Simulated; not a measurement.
# Zr3Ti2C5: further runs on a relaxed guess, part 3 of 3

This session takes a relaxed cell of Zr3Ti2C5 and sets out to compute bands, density of states and charges, tighten the relaxation and test it by its phonons.

DFT PBE, scalar-relativistic, plane waves, PAW. The steps go on from the part before.

## (5) Changed: occupations.method tetrahedron, width left out

Contents of input.yaml:

```yaml
crystal:
  lattice:
    - [-1.6239014341, 1.6239014341, 11.3863664804]
    - [1.6239014341, -1.6239014341, 11.3863664804]
    - [1.6239014341, 1.6239014341, -11.3863664804]
  atoms:
    - { symbol: Zr, position: [0.1048856703, 0.1048856703, 0.0] }
    - { symbol: Zr, position: [0.8951143297, 0.8951143297, 0.0] }
    - { symbol: Zr, position: [0.5, 0.5, 0.0] }
    - { symbol: Ti, position: [0.7036322821, 0.7036322821, 0.0] }
    - { symbol: Ti, position: [0.2963677179, 0.2963677179, 0.0] }
    - { symbol: C, position: [0.0, 0.0, 0.0] }
    - { symbol: C, position: [0.6052768813, 0.6052768813, 0.0] }
    - { symbol: C, position: [0.204634693, 0.204634693, 0.0] }
    - { symbol: C, position: [0.795365307, 0.795365307, 0.0] }
    - { symbol: C, position: [0.3947231187, 0.3947231187, 0.0] }
basis:
  ecutwfc: 420
kpoints:
  mp_grid: { grid: [16, 16, 16] }
hamiltonian:
  xc: pbe
scf:
  occupations: { method: tetrahedron }
output:
  forces: true
  eigenvalues: true
  stress: true
```

Launch:

```
> dft run input.yaml --threads 4 --pin off --max-ram 8192MiB --backend cpu --events-out ev --progress --plain --runs-dir out
```

The program printed, shortened:

```text
Warning: output.forces, output.stress, relax.cell or npt_langevin: where a Kohn–Sham band that disperses or a degenerate level is filled in part under the method tetrahedron, the forces or the stress that this run publishes need not agree with its energy (scf.occupations.method in the [...]
Warning: RAYON_NUM_THREADS=4 ignored (pool sized by the plan → 4); use --threads N
[...]
Pseudopotentials: kind: paw
Pseudopotential: Zr, paw, valence charge 12, recommended cutoff 420 eV (normal), Zr.paw
Pseudopotential: Ti, paw, valence charge 12, recommended cutoff 420 eV (normal), Ti.paw
[...]
  atom   2  Zr     0.00000000     0.00000000     0.00372564
  atom   3  Zr     0.00000000     0.00000000     0.00000000
  atom   4  Ti     0.00000000     0.00000000     0.00768374
  atom   5  Ti    -0.00000000    -0.00000000    -0.00768374
  atom   6  C     -0.00000000     0.00000000     0.00000000
  atom   7  C      0.00000000     0.00000000     0.00788546
  atom   8  C     -0.00000000     0.00000000     0.00023151
[...]
--- Stress (GPa, compression-positive) ---
       -0.070073       0.000000       0.000000
        0.000000      -0.070073      -0.000000
        0.000000      -0.000000      -0.073397
  P = ⅓ Tr σ = -0.0712 GPa (-0.712 kbar)
--- Band table (eV; the first three rows and the last of 349) ---
[...]
```

Wall time 15 s (4 threads of Intel Xeon 6975P-C (Granite Rapids), shared host); peak memory 1.6 GiB.

```tsv
run	ending	energy change	pressure (GPa)	gap (eV)	force (eV/Å)	cycles	time
step 4	converged	0	0.0	0.00	0.00	34	82 s
variant	converged	-0.4 meV/atom (σ→0)	-0.1	0.00	0.01	8	15 s
```

Changing the smearing leaves the energy as it was (-0.4 meV/atom).

## (6) Zone-centre modes

Contents of input.yaml:

```yaml
crystal:
  lattice:
    - [-1.6239014341, 1.6239014341, 11.3863664804]
    - [1.6239014341, -1.6239014341, 11.3863664804]
    - [1.6239014341, 1.6239014341, -11.3863664804]
  atoms:
    - { symbol: Zr, position: [0.1048856703, 0.1048856703, 0.0] }
    - { symbol: Zr, position: [0.8951143297, 0.8951143297, 0.0] }
    - { symbol: Zr, position: [0.5, 0.5, 0.0] }
    - { symbol: Ti, position: [0.7036322821, 0.7036322821, 0.0] }
    - { symbol: Ti, position: [0.2963677179, 0.2963677179, 0.0] }
    - { symbol: C, position: [0.0, 0.0, 0.0] }
    - { symbol: C, position: [0.6052768813, 0.6052768813, 0.0] }
    - { symbol: C, position: [0.204634693, 0.204634693, 0.0] }
    - { symbol: C, position: [0.795365307, 0.795365307, 0.0] }
    - { symbol: C, position: [0.3947231187, 0.3947231187, 0.0] }
basis:
  ecutwfc: 420
kpoints:
  mp_grid: { grid: [16, 16, 16] }
hamiltonian:
  xc: pbe
scf:
  occupations: { method: fermi_dirac, width: 0.15 }
output:
  eigenvalues: true
phonons:
  method: dfpt
  eigenvectors: true
```

Launch:

```
> dft run input.yaml --threads 4 --pin off --max-ram 8192MiB --backend cpu --events-out ev --progress --plain --runs-dir out
```

The program printed:

```text
Warning: RAYON_NUM_THREADS=4 ignored (pool sized by the plan → 4); use --threads N
band count auto-derived: 52 (N_el = 80.0; filled up to band 40; 50 by the electrons, moments and atoms)
zone centre: on kpoints.mp_grid the ground state, and the responses unless they are solved on pairs of k-points, stand on 621 of the mesh's 4096 k-points, reduced under 4 symmetry operations, with k and −k counted as one. Each operation leaves every solved displacement unchanged or reverses it
Engine: dft, x86_64-unknown-linux-gnu
Pseudopotentials: kind: paw
Pseudopotential: Zr, paw, valence charge 12, recommended cutoff 420 eV (normal), Zr.paw
Pseudopotential: Ti, paw, valence charge 12, recommended cutoff 420 eV (normal), Ti.paw
Pseudopotential: C, paw, valence charge 4, recommended cutoff 420 eV (normal), C.paw
Functional definition: PBE
  parameter kappa = 0.804
  parameter beta = 0.06672455060314922
  exchange = pbe_x(kappa = kappa, mu = beta*pi^2/3)
  correlation = pbe_c(beta = beta)
Crystal: 10 atoms, lattice volume = 120.106 Å³
Basis set: ecut = 420 eV, 2339 PW (Γ), exchange–correlation on 160×160×160 points (8 copies of the dense FFT grid, shifted against one another)
Bands: 52, of which v1, the nominal top of the filled ones, is band 40 counted from 1 (39 counted from 0)
Symmetry: 16 space group operations
k-points: 621 of 4096 (irreducible under 4 space group operations, time reversal used)
Non-local potential: Zr, projectors of the file, l = 0: 3, l = 1: 2, l = 2: 2, l = 3: 2
Non-local potential: Ti, projectors of the file, l = 0: 3, l = 1: 2, l = 2: 3, l = 3: 1
Non-local potential: C, projectors of the file, l = 0: 2, l = 1: 2, l = 2: 1
PAW form: soft (Blöchl's): semilocal exchange-correlation on the pseudo side does not see the compensation charge
PAW one-centre angular grid: Zr, 590 points (default); XC on 64 Gauss nodes
PAW one-centre angular grid: Ti, 590 points (default); XC on 64 Gauss nodes
PAW one-centre angular grid: C, 110 points (default); XC on 64 Gauss nodes
Initial density: superposition of atomic densities (neutral atoms: chi_scale 0, normalization atom), corrected by the library's trained network
Initial wavefunctions: pseudopotential atomic-orbital guess
Functional: x = pbe(κ = 0.804, μ = 0.2195149727645171), c = pbe(β = 0.06672455060314922)
SCF iter   1: F=—  HF=-18813.427330 eV  |F-HF|=—  |Δ(HF+E_count)|=         —  Δρ=4.29e-3  dr2=1.44e-1  ethr=1.77e-3  ⟨swp⟩=4.1  Hψ=117728  notcnv=0
preconditioner: auto → Kerker (q_TF=auto, 2.550 Å⁻¹)  [metal: Δε(μ)=0.007 eV  Ē_g=6.936 eV  σ=0.150 eV  W_gap=0.01  n_scr=32 (ndim 8)  ℏωp=21.4 eV  f_vac=0.000  D(μ)=1.69/eV (n_scr^D=4)]
SCF iter   2: F=—  HF=-18813.421231 eV  |F-HF|=—  |Δ(HF+E_count)|=   6.10e-3  Δρ=2.33e-3  dr2=6.55e-2  ethr=1.80e-4  ⟨swp⟩=1.0  Hψ=37260  notcnv=0
SCF iter   3: F=—  HF=-18813.417118 eV  |F-HF|=—  |Δ(HF+E_count)|=   4.11e-3  Δρ=5.24e-4  dr2=4.66e-3  ethr=8.18e-5  ⟨swp⟩=1.0  Hψ=32361  notcnv=0
SCF iter   4: F=—  HF=-18813.416752 eV  |F-HF|=—  |Δ(HF+E_count)|=   3.66e-4  Δρ=2.60e-4  dr2=3.68e-4  ethr=5.83e-6  ⟨swp⟩=1.1  Hψ=32404  notcnv=0
SCF iter   5: F=—  HF=-18813.416705 eV  |F-HF|=—  |Δ(HF+E_count)|=   4.69e-5  Δρ=8.16e-5  dr2=1.77e-5  ethr=4.60e-7  ⟨swp⟩=2.0  Hψ=37705  notcnv=0
SCF iter   6: F=—  HF=-18813.416708 eV  |F-HF|=—  |Δ(HF+E_count)|=   2.65e-6  Δρ=2.67e-5  dr2=1.54e-6  ethr=2.22e-8  ⟨swp⟩=2.0  Hψ=44048  notcnv=0
SCF iter   7: F=—  HF=-18813.416766 eV  |F-HF|=—  |Δ(HF+E_count)|=   5.81e-5  Δρ=5.02e-6  dr2=3.32e-8  ethr=1.93e-9  ⟨swp⟩=2.2  Hψ=44108  notcnv=0
SCF iter   8: F=—  HF=-18813.416766 eV  |F-HF|=—  |Δ(HF+E_count)|=   1.96e-9  Δρ=1.17e-6  dr2=2.77e-9  ethr=4.14e-11  ⟨swp⟩=2.2  Hψ=47388  notcnv=0
SCF iter   9: F=—  HF=-18813.416766 eV  |F-HF|=—  |Δ(HF+E_count)|=  4.37e-11  Δρ=2.73e-7  dr2=1.81e-10  ethr=3.46e-12  ⟨swp⟩=2.0  Hψ=43681  notcnv=0
SCF iter  10: F=—  HF=-18813.416766 eV  |F-HF|=—  |Δ(HF+E_count)|=  1.82e-11  Δρ=6.49e-8  dr2=1.28e-11  ethr=1.00e-12  ⟨swp⟩=1.0  Hψ=32292  notcnv=0
SCF iter  11: F=-18813.416766 eV  HF=-18813.416766 eV  |F-HF|=7.28e-12  |Δ(HF+E_count)|=  3.64e-12  Δρ=1.72e-8  dr2=5.16e-13  ethr=1.00e-12  ⟨swp⟩=5.3  Hψ=118081  notcnv=0
the search or the solves at the SCF's close seem to have found levels that the self-consistency loop had missed (the run counts 2). By its estimate they hold under 1e-12 electrons; where the run keeps them, the occupations were computed again with them
SCF 1 converged in 11 iterations: F = -18813.416766 eV  dr2 = 5.16e-13
DFPT response loops at Γ: preconditioner auto → Kerker (q_TF=auto, 2.550 Å⁻¹) (partly filled bands, converged f_vac=0.000); β = 1.00, the filter's whole step (`scf.mixing.beta` (0.50) is not read by the response loops under this deck's `scf.mixing.preconditioner`; to damp them name `kerker` or `kerker_dos`, under which they read `scf.mixing.beta`, and type it under 1.00, their step now; both keys bind the ground state too); Broyden in place of MSR1
the response loops of the zone centre start from zero, take more passes and end by a threshold: the memory limit or budget leaves too little room for the subspace of the ground state's own states beside the solves, or none could be made (phonons.method)
```

It took 42 min on 4 threads of Intel Xeon 6975P-C (Granite Rapids), shared host.

Time ran out before the run ended; nothing from it is used below.

## (7) Outcome

The summary covers parts 1 to 3.

| quantity | value |
| --- | --- |
| gap | none (metal) |
| states at the Fermi level | 1.21 per eV per cell |
| Bader charges | Zr +1.87 to +1.89, Ti +1.70, C -1.87 to -1.74 e |

Bands cross the Fermi level: a metal at this level of theory. Of the projected weight within 0.25 eV of the Fermi level, the largest part is C 2p (59 %) and Ti 3d (20 %). Bader charges reach 1.9 e, so charge transfer in this metal is strong.
